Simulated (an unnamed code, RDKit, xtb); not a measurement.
# Isomers of C5H5ClO2, a sample narrowed down

A sample of isomers of C5H5ClO2 is drawn. Aim: find which of them has the lowest free energy at 298.15 K, then its properties. The sample is small against all isomers, and the most stable one of this formula need not be in it.

Plan: many cheap relaxations first (GFN2-xTB), then density-functional screening, relaxation at B3LYP/def2-SVP, vibrations (at GFN2-xTB) and a final energy. The numbers are computed, not measured.

## 1. Possible bonding patterns

Isomers were taken from a list of plausible structures; this is a sample, not all of them. That gives 14 candidates.

| label | SMILES | spin |
| --- | --- | --- |
| c030 | CC1=COC(Cl)=CO1 | singlet |
| c080 | C[C@]1(Cl)C=C1OC=O | singlet |
| c116 | C=C/C=C(/Cl)C(=O)O | singlet |
| c304 | CC1=C(Cl)CC(=O)O1 | singlet |
| c361 | C=CC(=O)OC(=C)Cl | singlet |
| c391 | O=C1C=C(CCl)CO1 | singlet |
| c405 | O=C1CC(Cl)=CCO1 | singlet |
| c512 | O=C(O)C=C=CCCl | singlet |
| c544 | O=CC1=C(Cl)OCC1 | singlet |
| c653 | COC(=O)C#CCCl | singlet |
| c714 | Cc1coc(O)c1Cl | singlet |
| c772 | ClC1=COCC=CO1 | singlet |
| c905 | O=C/C=C(\Cl)CC=O | singlet |
| c979 | ClCC1=COC=CO1 | singlet |

Candidates are built by distance geometry, with a force field where one applies, in up to four conformers (letters a to d).

## 2. First filter: tight binding

All 25 starts are relaxed the same way. One of them, c391a (taken from a list of plausible isomers, embedded by distance geometry and MMFF94), in full:

The input, start.xyz:

```xyz
13
c391a
C     -1.066072     0.294113    -2.521627
C     -1.295778     0.584235    -1.108453
C     -0.186964     0.426184    -0.468991
C      0.085264     0.526170     0.994308
C      0.917512    -0.028287    -1.364838
Cl     1.214820     1.869791     1.373322
O     -1.890639     0.383737    -3.382803
O      0.262640    -0.084208    -2.651683
H     -2.251356     0.913763    -0.723207
H     -0.852969     0.695405     1.553017
H      0.524717    -0.382591     1.415543
H      1.757868     0.650762    -1.431445
H      1.296686    -1.002587    -1.172413
```

Launch:

```sh
$ xtb start.xyz --gfn 2 --opt
```

Output (excerpt; [...] marks lines left out):

```text
* xtb version 6.7.1
[...]
          :  # basis functions                  43          :
[...]
          :  # electrons                        44          :
[...]
          :  Hamiltonian                  GFN2-xTB          :
[...]
          :  net charge                          0          :
          :  unpaired electrons                  0          :
[...]
   *** convergence criteria satisfied after 13 iterations ***
[...]
   *** GEOMETRY OPTIMIZATION CONVERGED AFTER 7 ITERATIONS ***
[...]
   *** convergence criteria satisfied after 3 iterations ***
[...]
         ::                     SUMMARY                     ::
         :::::::::::::::::::::::::::::::::::::::::::::::::::::
         :: total energy             -25.928440778193 Eh    ::
         :: gradient norm              0.000405898065 Eh/a0 ::
         :: HOMO-LUMO gap              3.513280537366 eV    ::
         ::.................................................::
         :: SCC energy               -26.177733118647 Eh    ::
         :: -> isotropic ES            0.048064695845 Eh    ::
         :: -> anisotropic ES          0.000759716636 Eh    ::
         :: -> anisotropic XC          0.004149171547 Eh    ::
         :: -> dispersion             -0.009672013693 Eh    ::
         :: repulsion energy           0.249292340454 Eh    ::
         :: add. restraining           0.000000000000 Eh    ::
         :: total charge               0.000000000000 e     ::
         :::::::::::::::::::::::::::::::::::::::::::::::::::::
[...]
        22        2.0000           -0.4249561             -11.5636 (HOMO)
        23                         -0.2958454              -8.0504 (LUMO)
[...]
     #   Z          covCN         q      C6AA      α(0)
     1   6 C        2.824     0.356    20.972     7.504
     2   6 C        2.946    -0.078    29.945     8.975
     3   6 C        3.046     0.014    27.648     8.624
     4   6 C        3.716     0.017    20.404     6.453
     5   6 C        3.802     0.065    19.483     6.284
     6  17 Cl       0.930    -0.181   104.813    15.663
     7   8 O        0.856    -0.366    21.013     6.146
     8   8 O        1.710    -0.250    18.136     5.750
     9   1 H        0.926     0.079     1.986     2.204
    10   1 H        0.925     0.086     1.920     2.167
    11   1 H        0.925     0.084     1.935     2.175
    12   1 H        0.924     0.091     1.868     2.137
    13   1 H        0.924     0.081     1.973     2.197
[...]
     #   Z sym  total        # sym  WBO       # sym  WBO       # sym  WBO
 ---------------------------------------------------------------------------
     1   6 C    3.926 --     7 O    1.759     8 O    1.081     2 C    1.020
     2   6 C    3.985 --     3 C    1.805     1 C    1.020     9 H    0.966
     3   6 C    3.986 --     2 C    1.805     4 C    1.039     5 C    1.012
     4   6 C    3.944 --     3 C    1.039    10 H    0.974    11 H    0.964
                             6 Cl   0.933
     5   6 C    3.944 --     3 C    1.012     8 O    0.980    13 H    0.942
                            12 H    0.939
     6  17 Cl   1.002 --     4 C    0.933
     7   8 O    2.077 --     1 C    1.759     8 O    0.164
     8   8 O    2.303 --     1 C    1.081     5 C    0.980     7 O    0.164
     9   1 H    0.994 --     2 C    0.966
    10   1 H    0.993 --     4 C    0.974
    11   1 H    0.991 --     4 C    0.964
[...]
molecular dipole:
                 x           y           z       tot (Debye)
 q only:        0.402      -0.575       1.464
   full:        0.578      -0.492       1.791       4.945
molecular quadrupole (traceless):
[...]
          | TOTAL ENERGY              -25.928440778193 Eh   |
          | GRADIENT NORM               0.000405898065 Eh/α |
          | HOMO-LUMO GAP               3.513280537366 eV   |
           -------------------------------------------------
[...]
```

## 3. The minima found

25 of the 25 relaxations converged. 25 distinct structures remain, the lowest 22 here:

```
label  start        SMILES after     spin  energy (kcal/mol)
c304a  drawn   CC1=C(Cl)CC(=O)O1  singlet                0.0
c714a  drawn       Cc1coc(O)c1Cl  singlet                4.2
c405a  drawn     O=C1CC(Cl)=CCO1  singlet                9.2
c391a  drawn     O=C1C=C(CCl)CO1  singlet                9.2
c391b  drawn     O=C1C=C(CCl)CO1  singlet               10.4
c544a  drawn     O=CC1=C(Cl)OCC1  singlet               21.9
c544b  drawn     O=CC1=C(Cl)OCC1  singlet               22.9
c030a  drawn     CC1=COC(Cl)=CO1  singlet               28.9
c116a  drawn  C=C/C=C(/Cl)C(=O)O  singlet               31.2
c772a  drawn       ClC1=COCC=CO1  singlet               33.2
c979a  drawn       ClCC1=COC=CO1  singlet               35.1
c979b  drawn       ClCC1=COC=CO1  singlet               35.3
c361a  drawn    C=CC(=O)OC(=C)Cl  singlet               37.7
c361b  drawn    C=CC(=O)OC(=C)Cl  singlet               38.4
c361c  drawn    C=CC(=O)OC(=C)Cl  singlet               39.2
c361d  drawn    C=CC(=O)OC(=C)Cl  singlet               40.0
c512a  drawn      O=C(O)C=C=CCCl  singlet               41.4
c512b  drawn      O=C(O)C=C=CCCl  singlet               41.6
c653a  drawn       COC(=O)C#CCCl  singlet               45.2
c905b  drawn    O=C/C=C(\Cl)CC=O  singlet               47.7
c905a  drawn    O=C/C=C(\Cl)CC=O  singlet               48.3
c905c  drawn    O=C/C=C(\Cl)CC=O  singlet               48.5
```

## 4. Screening with a density functional

A choice of the minima (the low ones first, few conformers of a pattern, up to a cap) and the lowest that fell apart get a single point at r2SCAN-D4/def2-SVP on the tight-binding geometry, and one at HF/STO-3G for comparison. The lowest singlets are also tried as triplets at the same geometry (label ending in t). The first, c304a:

The input, input.yaml:

```yaml
crystal:
  periodic: [false, false, false]
  atoms:
    - {symbol: C, position_ang: [-1.944227, -0.628842, -0.562189]}
    - {symbol: C, position_ang: [-0.646800, 0.063007, -0.744975]}
    - {symbol: C, position_ang: [0.126766, 0.749397, 0.102341]}
    - {symbol: C, position_ang: [1.342443, 1.241460, -0.613304]}
    - {symbol: C, position_ang: [1.092871, 0.699601, -2.013148]}
    - {symbol: Cl, position_ang: [-0.176520, 1.049461, 1.759278]}
    - {symbol: O, position_ang: [1.772964, 0.813373, -2.986487]}
    - {symbol: O, position_ang: [-0.083506, 0.024909, -2.008046]}
    - {symbol: H, position_ang: [-2.691232, -0.199414, -1.227596]}
    - {symbol: H, position_ang: [-1.841150, -1.683362, -0.811613]}
    - {symbol: H, position_ang: [-2.272142, -0.527791, 0.467651]}
    - {symbol: H, position_ang: [2.275717, 0.845188, -0.208754]}
    - {symbol: H, position_ang: [1.427152, 2.329536, -0.631852]}
basis:
  gaussian:
    orbitals: def2-SVP
hamiltonian:
  xc: {name: r2SCAN}
  dispersion: d4
scf:
  lower_state_search: "off"
```

Launch:

```sh
$ dft run input.yaml --threads 4 --pin off --max-ram 7830MiB --events-out events.jsonl --progress --plain --runs-dir runs
```

Output (excerpt; [...] marks lines left out):

```text
Warning: RAYON_NUM_THREADS=4 ignored (pool sized by the plan → 4); use --threads N
Functional definition: r2SCAN
  name "r2SCAN"
[...]
1561 factors; their error is unknown
[...]
mean field -21866.26163486 eV, -803.5702935965 hartree, gradient 5.0e-6 eV, S^2 0.000000; 0 other end points of the search recorded, 0 dependent functions left out
reference -21866.26164348 eV, -803.5702939134 hartree; 34, 34 occupied and 107, 107 virtual orbitals, 1561 factors
Total energy: -21866.35405714 eV, -803.5736900527 hartree
Checks for a lower state left out: stability, starts, cluster_reference, orbital_swaps, neighbouring_geometries, increment
```

Run time: 0.7 s. Hardware: 4 threads of AMD EPYC 9R45 (Zen 5), shared host; peak memory 0.21 GiB.

Relative energies in kcal/mol, each column from its lowest structure that stays in one piece:

```
 label             SMILES     spin  GFN2-xTB  HF/STO-3G  r2SCAN-D4/def2-SVP
 c304a  CC1=C(Cl)CC(=O)O1  singlet       0.0        0.0                 0.0
 c391a    O=C1C=C(CCl)CO1  singlet       9.2        5.4                 2.7
 c391b    O=C1C=C(CCl)CO1  singlet      10.4        6.4                 3.4
 c405a    O=C1CC(Cl)=CCO1  singlet       9.2       14.1                 6.5
 c714a      Cc1coc(O)c1Cl  singlet       4.2       11.0                15.4
 c544a    O=CC1=C(Cl)OCC1  singlet      21.9       20.5                20.1
 c544b    O=CC1=C(Cl)OCC1  singlet      22.9       22.7                23.9
 c030a    CC1=COC(Cl)=CO1  singlet      28.9       29.2                44.8
c304at  CC1=C(Cl)CC(=O)O1  triplet         –          –                84.2
c391at    O=C1C=C(CCl)CO1  triplet         –          –                90.1
```

## 5. Third filter: density-functional geometries

4 candidates are relaxed at B3LYP/def2-SVP (chosen among the lowest in one piece, one conformer a pattern). The first, c304a:

The input, input.yaml:

```yaml
crystal:
  periodic: [false, false, false]
  atoms:
    - symbol: C
      position_ang: [-1.944227, -0.628842, -0.562189]
    - symbol: C
      position_ang: [-0.646800, 0.063007, -0.744975]
    - symbol: C
      position_ang: [0.126766, 0.749397, 0.102341]
    - symbol: C
      position_ang: [1.342443, 1.241460, -0.613304]
    - symbol: C
      position_ang: [1.092871, 0.699601, -2.013148]
    - symbol: Cl
      position_ang: [-0.176520, 1.049461, 1.759278]
    - symbol: O
      position_ang: [1.772964, 0.813373, -2.986487]
    - symbol: O
      position_ang: [-0.083506, 0.024909, -2.008046]
    - symbol: H
      position_ang: [-2.691232, -0.199414, -1.227596]
    - symbol: H
      position_ang: [-1.841150, -1.683362, -0.811613]
    - symbol: H
      position_ang: [-2.272142, -0.527791, 0.467651]
    - symbol: H
      position_ang: [2.275717, 0.845188, -0.208754]
    - symbol: H
      position_ang: [1.427152, 2.329536, -0.631852]
basis:
  gaussian:
    orbitals: def2-SVP
hamiltonian:
  xc: {name: B3LYP}
relax:
  f_tol: 0.006
scf:
  lower_state_search: "off"
```

Launch:

```sh
$ dft run input.yaml --threads 4 --pin off --max-ram 7830MiB --events-out events.jsonl --progress --plain --runs-dir runs
```

Output (excerpt; [...] marks lines left out):

```text
Warning: RAYON_NUM_THREADS=4 ignored (pool sized by the plan → 4); use --threads N
[...]
Functional definition: B3LYP
  name "B3LYP"
[...]
1564 factors; integrals over basis functions are off by at most 3.1e-4 eV
[...]
mean field -21872.39664896 eV, -803.7957512062 hartree, gradient 5.0e-6 eV, S^2 0.000000; 0 other end points of the search recorded, 0 dependent functions left out
[...]
reference -21872.39690355 eV, -803.7957605625 hartree; 34, 34 occupied and 107, 107 virtual orbitals, 1564 factors
relax step   1: F+E_penalty+E_count = -21872.39664896 eV  Δ(F+E_penalty+E_count) = +0.000e0 eV  max|allowed force component| = 7.415e-1 eV/Å  Δτ_max = 0.0000 Å  (17 SCF iters, accepted)
[...]
relax step   4: F+E_penalty+E_count = -21872.43400451 eV  Δ(F+E_penalty+E_count) = -3.061e-4 eV  max|allowed force component| = 6.099e-2 eV/Å  Δτ_max = 0.0024 Å  (16 SCF iters, accepted)
[...]
Atom 4 at     1.105694     0.705231    -2.018992 Å, force    -0.000695     0.000388     0.003630 eV/Å
Atom 5 at    -0.176204     1.054590     1.788672 Å, force    -0.000461     0.000244     0.000335 eV/Å
Atom 6 at     1.773803     0.808712    -3.000691 Å, force    -0.003031    -0.002284    -0.001898 eV/Å
Atom 7 at    -0.093272     0.019890    -2.010670 Å, force     0.002839     0.002410    -0.001561 eV/Å
Atom 8 at    -2.705812    -0.203667    -1.241777 Å, force     0.001122     0.000690    -0.000422 eV/Å
Atom 9 at    -1.848725    -1.699538    -0.818257 Å, force     0.001199     0.000236    -0.000041 eV/Å
Atom 10 at    -2.295070    -0.536820     0.470787 Å, force    -0.000751    -0.000092     0.000802 eV/Å
Atom 11 at     2.297788     0.849951    -0.213253 Å, force     0.000931     0.000742    -0.001695 eV/Å
Atom 12 at     1.440804     2.344158    -0.639014 Å, force     0.001217    -0.000262    -0.001195 eV/Å
Dipole moment:    -0.272126    -0.021435     0.471902 e Å
Checks for a lower state left out: stability, starts, cluster_reference, orbital_swaps, neighbouring_geometries, increment
```

Wall time 5.4 s (4 threads of AMD EPYC 9R45 (Zen 5), shared host); peak memory 0.4 GiB.

Energy change by step (eV): 0.0000, -0.0306, -0.0370, -0.0374, -0.0374.

After the run. Bond lengths: C1–C2 1.483 Å, C2–C3 1.343 Å, C3–C4 1.497 Å, C4–C5 1.528 Å, C3–Cl6 1.729 Å, C5–O7 1.192 Å, C2–O8 1.393 Å, C5–O8 1.381 Å, C1–H9 1.103 Å, C1–H10 1.103 Å, C1–H11 1.097 Å, C4–H12 1.104 Å, C4–H13 1.104 Å. Some angles: C1–C2–C3 132.7°, C1–C2–O8 116.0°, C3–C2–O8 111.3°, C2–C3–C4 109.5°, C2–C3–Cl6 126.7°, C4–C3–Cl6 123.8°, C3–C4–C5 101.7°, C4–C5–O7 129.8°, C4–C5–O8 107.9°, O7–C5–O8 122.3°.

## 6. After refinement

```csv
label,spin,r2SCAN-D4/def2-SVP (kcal/mol),"B3LYP/def2-SVP, relaxed (kcal/mol)",time
c304a,singlet,0.0,0.0,5.4 s
c391a,singlet,2.7,1.9,15 s
c405a,singlet,6.5,5.9,6.6 s
c714a,singlet,15.4,15.4,7.2 s
```

c304a: Bond lengths: C1–C2 1.483 Å, C2–C3 1.343 Å, C3–C4 1.497 Å, C4–C5 1.528 Å, C3–Cl6 1.729 Å, C5–O7 1.192 Å, C2–O8 1.393 Å, C5–O8 1.381 Å, C1–H9 1.103 Å, C1–H10 1.103 Å, C1–H11 1.097 Å, C4–H12 1.104 Å, C4–H13 1.104 Å. Some angles: C1–C2–C3 132.7°, C1–C2–O8 116.0°, C3–C2–O8 111.3°, C2–C3–C4 109.5°, C2–C3–Cl6 126.7°, C4–C3–Cl6 123.8°, C3–C4–C5 101.7°, C4–C5–O7 129.8°, C4–C5–O8 107.9°, O7–C5–O8 122.3°.

c391a: Bond lengths: C1–C2 1.488 Å, C2–C3 1.342 Å, C3–C4 1.489 Å, C3–C5 1.508 Å, C4–Cl6 1.817 Å, C1–O7 1.197 Å, C1–O8 1.374 Å, C5–O8 1.418 Å, C2–H9 1.089 Å, C4–H10 1.097 Å, C4–H11 1.100 Å, C5–H12 1.103 Å, C5–H13 1.105 Å. Some angles: C1–C2–C3 109.0°, C2–C1–O7 129.9°, C2–C1–O8 107.1°, O7–C1–O8 123.0°, C2–C3–C4 128.4°, C2–C3–C5 108.1°, C4–C3–C5 123.5°, C3–C4–Cl6 111.6°, C3–C5–O8 105.4°, C1–O8–C5 110.4°.

c405a: Bond lengths: C1–C2 1.526 Å, C2–C3 1.495 Å, C3–C4 1.332 Å, C4–C5 1.496 Å, C3–Cl6 1.749 Å, C1–O7 1.199 Å, C1–O8 1.351 Å, C5–O8 1.426 Å, C2–H9 1.103 Å, C2–H10 1.104 Å, C4–H11 1.092 Å, C5–H12 1.105 Å, C5–H13 1.105 Å. Some angles: C1–C2–C3 115.2°, C2–C1–O7 121.5°, C2–C1–O8 118.9°, O7–C1–O8 119.6°, C2–C3–C4 122.7°, C2–C3–Cl6 115.4°, C4–C3–Cl6 121.8°, C3–C4–C5 121.5°, C4–C5–O8 116.0°, C1–O8–C5 125.5°.

c714a: Bond lengths: C1–C2 1.495 Å, C2–C3 1.363 Å, C2–C5 1.446 Å, C4–C5 1.368 Å, C5–Cl6 1.729 Å, C3–O7 1.380 Å, C4–O7 1.346 Å, C4–O8 1.335 Å, C1–H9 1.100 Å, C1–H10 1.103 Å, C1–H11 1.102 Å, C3–H12 1.086 Å, O8–H13 0.968 Å. Some angles: C1–C2–C3 128.6°, C1–C2–C5 126.2°, C3–C2–C5 105.3°, C2–C3–O7 110.4°, C2–C5–C4 106.6°, C2–C5–Cl6 126.6°, C4–C5–Cl6 126.7°, C5–C4–O7 110.3°, C5–C4–O8 131.4°, O7–C4–O8 118.3°.

## 7. Are they minima? Harmonic frequencies

The lowest few in one piece go on as finalists (c714a drops out). In this search the thermal terms come from GFN2-xTB at its own nearest minimum. The first, c304a:

The input, start.xyz:

```xyz
13
c304a
C     -1.946808    -0.630820    -0.565727
C     -0.648643     0.065205    -0.734314
C      0.132076     0.754562     0.114074
C      1.346705     1.245071    -0.609532
C      1.105694     0.705231    -2.018992
Cl    -0.176204     1.054590     1.788672
O      1.773803     0.808712    -3.000691
O     -0.093272     0.019890    -2.010670
H     -2.705812    -0.203667    -1.241777
H     -1.848725    -1.699538    -0.818257
H     -2.295070    -0.536820     0.470787
H      2.297788     0.849951    -0.213253
H      1.440804     2.344158    -0.639014
```

Launch:

```sh
$ xtb start.xyz --gfn 2 --ohess tight
```

Output (excerpt; [...] marks lines left out):

```text
* xtb version 6.7.1
[...]
          :  # basis functions                  43          :
[...]
          :  # electrons                        44          :
[...]
          :  Hamiltonian                  GFN2-xTB          :
[...]
          :  net charge                          0          :
          :  unpaired electrons                  0          :
[...]
   *** convergence criteria satisfied after 14 iterations ***
[...]
   *** GEOMETRY OPTIMIZATION CONVERGED AFTER 6 ITERATIONS ***
[...]
   *** convergence criteria satisfied after 3 iterations ***
[...]
         ::                     SUMMARY                     ::
         :::::::::::::::::::::::::::::::::::::::::::::::::::::
         :: total energy             -25.943155365194 Eh    ::
         :: gradient norm              0.000257814948 Eh/a0 ::
         :: HOMO-LUMO gap              3.850018567162 eV    ::
         ::.................................................::
         :: SCC energy               -26.193487495334 Eh    ::
         :: -> isotropic ES            0.042467458253 Eh    ::
         :: -> anisotropic ES         -0.000433386052 Eh    ::
         :: -> anisotropic XC          0.002467816166 Eh    ::
         :: -> dispersion             -0.009759181115 Eh    ::
         :: repulsion energy           0.250332130139 Eh    ::
         :: add. restraining           0.000000000000 Eh    ::
         :: total charge               0.000000000000 e     ::
         :::::::::::::::::::::::::::::::::::::::::::::::::::::
[...]
        22        2.0000           -0.4035372             -10.9808 (HOMO)
        23                         -0.2620514              -7.1308 (LUMO)
[...]
molecular dipole:
                 x           y           z       tot (Debye)
 q only:       -0.625      -0.157       0.708
   full:       -0.705      -0.093       1.093       3.313
molecular quadrupole (traceless):
[...]
          | TOTAL ENERGY              -25.943155365309 Eh   |
          | TOTAL ENTHALPY            -25.844715126953 Eh   |
          | TOTAL FREE ENERGY         -25.886366085444 Eh   |
          | GRADIENT NORM               0.000255828406 Eh/α |
[...]
```

## 8. Thermal terms of the finalists

As xtb prints them, at 298.15 K, with its own treatment of low modes:

```csv
label,SMILES,spin,lowest mode (cm⁻¹),zero-point (kcal/mol),G − E (kcal/mol)
c304a,CC1=C(Cl)CC(=O)O1,singlet,91,56.3,35.6
c391a,O=C1C=C(CCl)CO1,singlet,36,56.6,36.1
c405a,O=C1CC(Cl)=CCO1,singlet,59i,56.5,36.7
```

c405a keeps an imaginary mode, so the thermal terms were not taken at a true minimum.

## 9. Energies at the top level

Single points at CCSD(T)/def2-SVP + MP2/def2-TZVPP - MP2/def2-SVP on the refined geometries decide the order.

c304a, CCSD(T)/def2-SVP:

The input, input.yaml:

```yaml
crystal:
  periodic: [false, false, false]
  atoms:
    - symbol: C
      position_ang: [-1.946808, -0.630820, -0.565727]
    - symbol: C
      position_ang: [-0.648643, 0.065205, -0.734314]
    - symbol: C
      position_ang: [0.132076, 0.754562, 0.114074]
    - symbol: C
      position_ang: [1.346705, 1.245071, -0.609532]
    - symbol: C
      position_ang: [1.105694, 0.705231, -2.018992]
    - symbol: Cl
      position_ang: [-0.176204, 1.054590, 1.788672]
    - symbol: O
      position_ang: [1.773803, 0.808712, -3.000691]
    - symbol: O
      position_ang: [-0.093272, 0.019890, -2.010670]
    - symbol: H
      position_ang: [-2.705812, -0.203667, -1.241777]
    - symbol: H
      position_ang: [-1.848725, -1.699538, -0.818257]
    - symbol: H
      position_ang: [-2.295070, -0.536820, 0.470787]
    - symbol: H
      position_ang: [2.297788, 0.849951, -0.213253]
    - symbol: H
      position_ang: [1.440804, 2.344158, -0.639014]
basis:
  gaussian:
    orbitals: def2-SVP
correlation:
  method: ccsd_t
  frozen_orbitals: {Cl: 5, O: 1, H: 0, C: 1}
```

Launch:

```sh
$ dft run input.yaml --threads 4 --pin off --max-ram 7830MiB --events-out events.jsonl --progress --plain --runs-dir runs
```

Output (excerpt; [...] marks lines left out):

```text
Warning: RAYON_NUM_THREADS=4 ignored (pool sized by the plan → 4); use --threads N
Functional definition: HF
  name "HF"
[...]
1410 factors; integrals over basis functions are off by at most 1.5e-3 eV
[...]
mean field -21797.97599005 eV, -801.0608424357 hartree, gradient 1.3e-6 eV, S^2 0.000000; 0 other end points of the search recorded, 0 dependent functions left out
12 core orbitals not correlated: weight in the atoms' cores, before any rotation towards them, 1.000 or more for the frozen orbitals, at most 0.000 for the correlated occupied ones
reference -21797.97599005 eV, -801.0608424357 hartree; 22, 22 occupied and 107, 107 virtual orbitals, 1410 factors
second order -31.35563722 eV of doubles, -0.00000000 eV of singles
cycle   1  -31.61784358 eV  change   -2.6e-1 eV  update   1.4e-1
[...]
cycle  10  -32.68288200 eV  change   -3.6e-5 eV  update   2.7e-5
perturbative correction -1.16506367 eV, -0.0428153002 hartree
Total energy: -21831.82393573 eV, -802.3047314961 hartree
```

It took 9.6 s on 4 threads of AMD EPYC 9R45 (Zen 5), shared host; peak memory 1.2 GiB.

(Continued in part 2 of 2.)
